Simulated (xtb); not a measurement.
**GFN2-xTB run of C2H6Hg (HgMe2)**

Aim: the energy change on altering one bond length of C2H6Hg (HgMe2) at GFN2-xTB, from 2 runs. 

The results are computed with xtb 6.7.1.

3 further runs of the same task are left out: 3 set aside as unsound or not needed.

## 1. The system as given

C2H6Hg has 9 atoms, charge 0, and is taken as a singlet. As SMILES, `[CH3][Hg][CH3]`. The shape comes from GFN2-xTB, which is rough for such elements, and wasn't checked as a minimum.

Bond lengths: Hg1–C2 2.348 Å, Hg1–C6 2.348 Å, C2–H3 1.090 Å, C2–H4 1.091 Å, C2–H5 1.091 Å, C6–H7 1.091 Å, C6–H8 1.091 Å, C6–H9 1.091 Å. Some angles: C2–Hg1–C6 179.5°, Hg1–C2–H3 110.6°, Hg1–C2–H4 110.6°, Hg1–C2–H5 110.5°, Hg1–C6–H7 110.5°, Hg1–C6–H8 110.5°, Hg1–C6–H9 110.7°, H3–C2–H4 108.4°, H3–C2–H5 108.3°, H4–C2–H5 108.3°.

## 2. Energy and forces at GFN2-xTB

Input file detailed.inp:

```
$chrg 0
$spin 0
$end
```

Input file coord:

```
$coord angs
     0.0053500     0.0100100    -0.0000000  Hg
    -0.0036700    -0.0160600     2.3475800  C
    -0.4395200     0.9030200     2.7406400  H
     1.0119400    -0.1078600     2.7342600  H
    -0.5890000    -0.8590100     2.7173800  H
     0.0041000     0.0171800    -2.3476500  C
    -1.0175300     0.0187900    -2.7293300  H
     0.5131300    -0.8673700    -2.7321900  H
     0.5152000     0.9013000    -2.7306900  H
$end
```

Command:

```sh
$ xtb coord --json --grad -I detailed.inp --parallel 1 > xtb.out 2> xtb.err
```

The log of the run:

```text
* xtb version 6.7.1
[...]
          :  # basis functions                  18          :
[...]
          :  # electrons                        16          :
[...]
          :  Hamiltonian                  GFN2-xTB          :
[...]
          :  net charge                          0          :
          :  unpaired electrons                  0          :
[...]
   *** convergence criteria satisfied after 11 iterations ***
[...]
         ::                     SUMMARY                     ::
         :::::::::::::::::::::::::::::::::::::::::::::::::::::
         :: total energy              -8.071775004691 Eh    ::
         :: gradient norm              0.000256564290 Eh/a0 ::
         :: HOMO-LUMO gap              3.652499758560 eV    ::
         ::.................................................::
         :: SCC energy                -8.174208325624 Eh    ::
         :: -> isotropic ES            0.005664818215 Eh    ::
         :: -> anisotropic ES          0.001074146979 Eh    ::
         :: -> anisotropic XC         -0.009645021454 Eh    ::
         :: -> dispersion             -0.003309552496 Eh    ::
         :: repulsion energy           0.102433320932 Eh    ::
         :: add. restraining           0.000000000000 Eh    ::
         :: total charge               0.000000000000 e     ::
         :::::::::::::::::::::::::::::::::::::::::::::::::::::
[...]
         8        2.0000           -0.3569063              -9.7119 (HOMO)
         9                         -0.2226794              -6.0594 (LUMO)
[...]
     #   Z          covCN         q      C6AA      α(0)
     1  80 Hg       1.703     0.011   302.980    30.199
     2   6 C        3.624    -0.168    24.268     7.099
     3   1 H        0.925     0.054     2.268     2.355
     4   1 H        0.925     0.054     2.268     2.355
     5   1 H        0.925     0.054     2.271     2.356
     6   6 C        3.624    -0.168    24.268     7.099
     7   1 H        0.925     0.054     2.269     2.356
     8   1 H        0.925     0.054     2.269     2.356
     9   1 H        0.925     0.054     2.268     2.355
[...]
     #   Z sym  total        # sym  WBO       # sym  WBO       # sym  WBO
 ---------------------------------------------------------------------------
     1  80 Hg   1.688 --     6 C    0.725     2 C    0.725
     2   6 C    3.977 --     3 H    0.953     4 H    0.953     5 H    0.953
                             1 Hg   0.725     6 C    0.381
     3   1 H    0.997 --     2 C    0.953
     4   1 H    0.997 --     2 C    0.953
     5   1 H    0.997 --     2 C    0.953
     6   6 C    3.977 --     9 H    0.953     7 H    0.953     8 H    0.953
                             1 Hg   0.725     2 C    0.381
     7   1 H    0.997 --     6 C    0.953
     8   1 H    0.997 --     6 C    0.953
     9   1 H    0.997 --     6 C    0.953
 ---------------------------------------------------------------------------
[...]
molecular dipole:
                 x           y           z       tot (Debye)
 q only:       -0.000      -0.001      -0.000
   full:        0.001       0.002      -0.000       0.006
molecular quadrupole (traceless):
[...]
          | TOTAL ENERGY               -8.071775004691 Eh   |
          | GRADIENT NORM               0.000256564290 Eh/α |
          | HOMO-LUMO GAP               3.652499758560 eV   |
           -------------------------------------------------
[...]
```

Standard error:

```text
normal termination of xtb
```

Wall time 0.03 s (1 thread of Intel Xeon Platinum 8488C (Sapphire Rapids), shared host).

## 3. The distorted shape

Input file geom.xyz:

```xyz
9
start
Hg     0.00986000     0.02304500    -1.17377700
C     -0.00367000    -0.01606000     2.34758000
H     -0.43952000     0.90302000     2.74064000
H      1.01194000    -0.10786000     2.73426000
H     -0.58900000    -0.85901000     2.71738000
C      0.00861000     0.03021500    -3.52142700
H     -1.01302000     0.03182500    -3.90310700
H      0.51764000    -0.85433500    -3.90596700
H      0.51971000     0.91433500    -3.90446700
```

Command:

```sh
$ xtb geom.xyz --grad --json --chrg 0 --gfn 2 > out.txt 2> xtb.err
```

The log of the run, shortened:

```text
* xtb version 6.7.1
[...]
          :  # basis functions                  18          :
[...]
          :  # electrons                        16          :
[...]
          :  Hamiltonian                  GFN2-xTB          :
[...]
          :  net charge                          0          :
          :  unpaired electrons                  0          :
[...]
   *** convergence criteria satisfied after 17 iterations ***
[...]
         ::                     SUMMARY                     ::
         :::::::::::::::::::::::::::::::::::::::::::::::::::::
         :: total energy              -8.022759408297 Eh    ::
         :: gradient norm              0.046049709407 Eh/a0 ::
         :: HOMO-LUMO gap              1.376268835335 eV    ::
         ::.................................................::
         :: SCC energy                -8.124472737266 Eh    ::
         :: -> isotropic ES            0.002489589370 Eh    ::
         :: -> anisotropic ES          0.002435969019 Eh    ::
         :: -> anisotropic XC         -0.009107673595 Eh    ::
         :: -> dispersion             -0.003216277237 Eh    ::
         :: repulsion energy           0.101713328970 Eh    ::
         :: add. restraining           0.000000000000 Eh    ::
         :: total charge               0.000000000000 e     ::
         :::::::::::::::::::::::::::::::::::::::::::::::::::::
[...]
         8        2.0000           -0.3526903              -9.5972 (HOMO)
         9                         -0.3021134              -8.2209 (LUMO)
[...]
molecular dipole:
                 x           y           z       tot (Debye)
 q only:        0.001       0.005      -0.796
   full:        0.003       0.009      -0.995       2.530
molecular quadrupole (traceless):
[...]
          | TOTAL ENERGY               -8.022759408297 Eh   |
          | GRADIENT NORM               0.046049709407 Eh/α |
          | HOMO-LUMO GAP               1.376268835335 eV   |
           -------------------------------------------------
[...]
```

Standard error:

```text
normal termination of xtb
```

Wall time 0.03 s (1 thread of Intel Xeon Platinum 8488C (Sapphire Rapids), shared host).

## 4. Results

At GFN2-xTB:

| quantity | value |
| --- | --- |
| first shape: total energy | -8.07178 Eh |
| first shape: dipole moment | 0.01 D |
| first shape: HOMO energy | -9.71 eV |
| first shape: LUMO energy | -6.06 eV |
| first shape: HOMO–LUMO gap | 3.65 eV |
| first shape: dispersion energy | -8.69 kJ/mol |
| first shape: largest force on an atom | 0.008 eV/Å |
| first shape: mean polarisability (D4 model) | 58.5 bohr³ |
| distorted shape: total energy | -8.02276 Eh |
| distorted shape: dipole moment | 2.53 D |
| distorted shape: HOMO energy | -9.60 eV |
| distorted shape: LUMO energy | -8.22 eV |
| distorted shape: HOMO–LUMO gap | 1.38 eV |
| distorted shape: dispersion energy | -8.44 kJ/mol |
| distorted shape: largest force on an atom | 1.899 eV/Å |
| distorted shape: mean polarisability (D4 model) | 67.1 bohr³ |
| energy change with the Hg1–C2 bond stretched from 2.348 to 3.522 Å | 1.334 eV |

What this shows: With the Hg1–C2 bond stretched from 2.348 to 3.522 Å the energy rises by 1.33 eV (31 kcal/mol). Mulliken charges (distorted shape) run from -0.13 on C2 to +0.07 on H9.
